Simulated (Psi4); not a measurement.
# CH2BCl2F (SMILES FB(Cl)CCl) at HF/STO-3G

What is the vertical ionisation energy of CH2BCl2F at HF/STO-3G? 

The results are computed with Psi4 1.11.

## 1. Starting point

The species is CH2BCl2F (7 atoms), meant as a singlet with charge 0. As SMILES, `FB(Cl)CCl`. The coordinates come from a PBE0-D4/def2-TZVP relaxation. This is one conformer, not always the lowest.

Bond lengths: F1–B2 1.315 Å, B2–Cl3 1.747 Å, B2–C4 1.569 Å, C4–Cl5 1.795 Å, C4–H6 1.089 Å, C4–H7 1.087 Å. Angles: F1–B2–Cl3 118.1°, F1–B2–C4 120.1°, Cl3–B2–C4 121.8°, B2–C4–Cl5 103.6°, B2–C4–H6 113.2°, B2–C4–H7 114.4°, Cl5–C4–H6 107.3°, Cl5–C4–H7 107.4°, H6–C4–H7 110.3°.

## 2. A single-point energy at HF/STO-3G

File ch2bcl2f.xyz:

```xyz
7
CH2BCl2F
F      1.449400    -0.768200     1.018700
B      0.354900    -0.746900     0.290100
Cl    -0.248500    -2.263700    -0.333500
C     -0.356700     0.616100    -0.021200
Cl     0.484700     1.203800    -1.493400
H     -0.209600     1.364300     0.756900
H     -1.413000     0.526600    -0.263300
```

File ch2bcl2f.py:

```python
import psi4

psi4.set_memory(2200000000)
psi4.set_num_threads(1)
psi4.set_output_file('run.log', False)

with open('ch2bcl2f.xyz') as f:
    atoms = ''.join(f.readlines()[2:])
molecule = psi4.geometry('0 1\n' + atoms + 'symmetry c1')

psi4.set_options({
    'basis': 'STO-3G',
    'puream': True,
    'e_convergence': 1e-09,
    'd_convergence': 1e-08,
    'scf_type': 'pk',
})

E, wfn = psi4.energy('scf', return_wfn=True)
psi4.oeprop(wfn, 'LOWDIN_CHARGES', 'MAYER_INDICES', 'MULLIKEN_CHARGES', title='SCF')
print(f'total energy {E:.8f} hartree = {E * 27.211386:.5f} eV')
```

On the command line:

```bash
$ python ch2bcl2f.py
```

run.log:

```text
[...]
  Running in c1 symmetry.
[...]
  Nuclear repulsion =  251.699498113820709
[...]
  Multiplicity = 1
[...]
  Nalpha       = 28
  Nbeta        = 28
[...]
    Number of basis functions: 35
[...]
   @RHF iter   1: -1070.13695224552157   -2.12285e+00   1.07087e-02 ADIIS/DIIS
[...]
   @RHF iter  11: -1070.25356136047958   -4.54747e-13   1.94027e-09 DIIS
[...]
    Orbital Energies [Eh]
    ---------------------
    Doubly Occupied:
       1A   -103.709559     2A   -103.704649     3A    -26.032489
       4A    -11.118294     5A    -10.393269     6A    -10.388412
       7A     -7.836969     8A     -7.832481     9A     -7.832249
      10A     -7.831617    11A     -7.827017    12A     -7.826790
      13A     -7.565657    14A     -1.571135    15A     -1.090859
      16A     -1.047192    17A     -0.882097    18A     -0.690944
      19A     -0.632959    20A     -0.622582    21A     -0.580853
      22A     -0.560174    23A     -0.502049    24A     -0.461711
      25A     -0.428201    26A     -0.420533    27A     -0.398495
      28A     -0.381475
[...]
  @RHF Final Energy: -1070.25356136047958
   => Energetics <=
    Nuclear Repulsion Energy =            251.6994981138207095
    One-Electron Energy =               -1983.5646977490100653
    Two-Electron Energy =                 661.6116382747096623
    Total Energy =                      -1070.2535613604795799
[...]
 Multipole Moments:
 ------------------------------------------------------------------------------------
     Multipole            Electronic (a.u.)      Nuclear  (a.u.)        Total (a.u.)
 ------------------------------------------------------------------------------------
 L = 1.  Multiply by 2.5417464519 to convert [e a0] to [Debye]
 Dipole X            :          2.6173222           -2.8937503           -0.2764281
 Dipole Y            :         -2.9785904            3.3574661            0.3788756
 Dipole Z            :          0.6185955            0.2293251            0.8479206
 Magnitude           :                                                    0.9689833
[...]
  Mulliken Charges: (a.u.)
   Center  Symbol    Alpha    Beta     Spin     Total
       1     F     4.57898  4.57898  0.00000 -0.15796
       2     B     2.23338  2.23338  0.00000  0.53325
       3    CL     8.61960  8.61960  0.00000 -0.23920
       4     C     3.09341  3.09341  0.00000 -0.18682
       5    CL     8.58064  8.58064  0.00000 -0.16129
       6     H     0.44811  0.44811  0.00000  0.10378
       7     H     0.44588  0.44588  0.00000  0.10825
   Total alpha = 28.00000, Total beta = 28.00000, Total charge =  0.00000
  Lowdin Charges: (a.u.)
[...]
```

The script printed:

```text
total energy -1070.25356136 hartree = -29123.08278 eV
```

Run time: 1.8 s. Hardware: 1 thread of Intel Xeon 6975P-C (Granite Rapids), shared host; peak memory 0.18 GiB.

## 3. The doublet cation: energy and forces at UHF/STO-3G

File job.json:

```json
{
  "schema_name": "qcschema_input",
  "schema_version": 1,
  "molecule": {
    "schema_name": "qcschema_molecule",
    "schema_version": 2,
    "symbols": ["F", "B", "Cl", "C", "Cl", "H", "H"],
    "geometry": [2.73896905, -1.45168761, 1.925064, 0.6706638, -1.41143644, 0.54820955, -0.46959694, -4.27777303, -0.63022366, -0.67406531, 1.16426027, -0.04006219, 0.91595025, 2.27485231, -2.82211699, -0.3960866, 2.57815335, 1.4303337, -2.67018301, 0.99512978, -0.49756489],
    "molecular_charge": 1,
    "molecular_multiplicity": 2,
    "fix_symmetry": "c1"
  },
  "driver": "gradient",
  "model": {
    "method": "hf",
    "basis": "STO-3G"
  },
  "keywords": {
    "reference": "uhf",
    "puream": true,
    "e_convergence": 1e-09,
    "d_convergence": 1e-08,
    "scf_type": "pk",
    "maxiter": 100,
    "scf_properties": ["DIPOLE", "WIBERG_LOWDIN_INDICES", "QUADRUPOLE"]
  }
}
```

On the command line:

```bash
$ psi4 --qcschema job.json -n 1 --memory 2200MB
```

stdout:

```text
[...]
  Running in c1 symmetry.
[...]
  Nuclear repulsion =  251.699498220549771
[...]
  Multiplicity = 2
[...]
  Nalpha       = 28
  Nbeta        = 27
[...]
    Number of basis functions: 35
[...]
   @UHF iter   1: -1069.62614861724114   -1.61205e+00   1.56841e-02 ADIIS/DIIS
[...]
   @UHF iter  24: -1069.89643791438561   -2.04636e-12   8.22839e-09 DIIS
[...]
   @S^2 Observed:                7.528535522E-01
[...]
    Orbital Energies [Eh]
    ---------------------
    Alpha Occupied:
       1A   -104.259522     2A   -103.919075     3A    -26.254839
       4A    -11.418807     5A    -10.915008     6A    -10.596866
       7A     -8.372037     8A     -8.354415     9A     -8.348540
      10A     -8.040586    11A     -8.035786    12A     -8.035015
      13A     -7.793794    14A     -1.773285    15A     -1.484107
      16A     -1.246256    17A     -1.190663    18A     -0.953326
      19A     -0.913497    20A     -0.876260    21A     -0.857943
      22A     -0.825548    23A     -0.792864    24A     -0.768984
      25A     -0.760069    26A     -0.656795    27A     -0.607862
      28A     -0.599498
    Alpha Virtual:
[...]
  @UHF Final Energy: -1069.89643791438561
   => Energetics <=
    Nuclear Repulsion Energy =            251.6994982205497706
    One-Electron Energy =               -1967.0501520517368590
    Two-Electron Energy =                 645.4542159168014450
    Total Energy =                      -1069.8964379143858423
  UHF NO Occupations:
  HONO-2 :   26  A 1.9997149
  HONO-1 :   27  A 1.9989029
[...]
 Multipole Moments:
 ------------------------------------------------------------------------------------
     Multipole            Electronic (a.u.)      Nuclear  (a.u.)        Total (a.u.)
 ------------------------------------------------------------------------------------
 L = 1.  Multiply by 2.5417464519 to convert [e a0] to [Debye]
 Dipole X            :          2.4429695           -2.8937503           -0.4507808
 Dipole Y            :         -0.7441142            3.3574661            2.6133518
 Dipole Z            :         -0.4505800            0.2293251           -0.2212549
 Magnitude           :                                                    2.6611585
 L = 2.  Multiply by 1.3450342976 to convert [e a0^2] to [Debye ang]
 Quadrupole XX       :       -109.8418794           83.4547321          -26.3871473
 Quadrupole XY       :        -44.6084980           42.6749535           -1.9335445
[...]
  -Total Gradient:
     Atom            X                  Y                   Z
    ------   -----------------  -----------------  -----------------
       1        0.034218509440    -0.010508093668     0.020955808726
       2       -0.063457921597     0.050801371704    -0.044508727532
       3        0.009892160257     0.003596069429     0.006874318517
       4        0.036462002132    -0.018423237286    -0.024925576750
       5       -0.017263511400    -0.022191741665     0.038525816752
       6       -0.006057110203    -0.005769756365    -0.003443363909
       7        0.006205871376     0.002495387846     0.006521724186
[...]
```

The result, in JSON:

```text
{
 "driver": "gradient",
 "model": {
  "method": "hf",
  "basis": "STO-3G"
 },
 "success": true,
 "return_result": [0.03421850944024318, -0.010508093668097768, 0.02095580872639946, -0.0634579215973437, 0.050801371704390155, -0.04450872753246296, 0.009892160257478216, 0.0035960694292907214, 0.006874318517352734, 0.036462002131769006, -0.01842323728563719, -0.02492557674967885, -0.017263511399804143, -0.022191741665311716, 0.038525816751878994, -0.006057110202811432, -0.00576975636546051, -0.0034433639085698076, 0.00620587137644929, 0.002495387846488492, 0.00652172418616654],
 "properties": {
  "calcinfo_nbasis": 35,
  "calcinfo_nmo": 35,
  "calcinfo_nalpha": 28,
  "calcinfo_nbeta": 27,
  "calcinfo_natom": 7,
  "nuclear_repulsion_energy": 251.69949822054977,
  "return_energy": -1069.8964379143856,
  "return_gradient": [0.03421850944024318, -0.010508093668097768, 0.02095580872639946, -0.0634579215973437, 0.050801371704390155, -0.04450872753246296, 0.009892160257478216, 0.0035960694292907214, 0.006874318517352734, 0.036462002131769006, -0.01842323728563719, -0.02492557674967885, -0.017263511399804143, -0.022191741665311716, 0.038525816751878994, -0.006057110202811432, -0.00576975636546051, -0.0034433639085698076, 0.00620587137644929, 0.002495387846488492, 0.00652172418616654],
  "scf_one_electron_energy": -1967.0501520517369,
  "scf_two_electron_energy": 645.4542159168014,
  "scf_dipole_moment": [-0.45078081550206583, 2.6133518021375757, -0.22125493721675396],
  "scf_total_energy": -1069.8964379143856,
  "scf_total_gradient": [0.03421850944024318, -0.010508093668097768, 0.02095580872639946, -0.0634579215973437, 0.050801371704390155, -0.04450872753246296, 0.009892160257478216, 0.0035960694292907214, 0.006874318517352734, 0.036462002131769006, -0.01842323728563719, -0.02492557674967885, -0.017263511399804143, -0.022191741665311716, 0.038525816751878994, -0.006057110202811432, -0.00576975636546051, -0.0034433639085698076, 0.00620587137644929, 0.002495387846488492, 0.00652172418616654],
  "scf_iterations": 24
 }
}
```

Run time: 2 s. Hardware: 1 thread of Intel Xeon 6975P-C (Granite Rapids), shared host; peak memory 0.18 GiB.

## 4. Outcome

At HF/STO-3G:

| quantity | value |
| --- | --- |
| singlet CH2BCl2F: total energy | -1070.25356 Eh |
| singlet CH2BCl2F: dipole moment | 2.46 D |
| singlet CH2BCl2F: HOMO energy | -10.38 eV |
| singlet CH2BCl2F: LUMO energy | 5.78 eV |
| singlet CH2BCl2F: HOMO–LUMO gap | 16.16 eV |
| doublet cation: total energy | -1069.89644 Eh |
| doublet cation: HOMO energy (highest over α and β) | -16.23 eV |
| doublet cation: LUMO energy (lowest over α and β) | -8.88 eV |
| doublet cation: ⟨S²⟩ | 0.753 |
| doublet cation: largest force on an atom | 4.766 eV/Å |
| vertical ionisation energy (to the doublet cation) | 9.718 eV |

Removing an electron at fixed nuclei costs 9.72 eV (938 kJ/mol). −ε(HOMO) before ionisation, 10.38 eV, is 0.66 eV above this ionisation energy. In a minimal basis such a difference can be off by several eV, whatever the method. Mulliken charges (singlet CH2BCl2F) run from -0.24 on Cl3 to +0.53 on B2; they depend strongly on the basis.
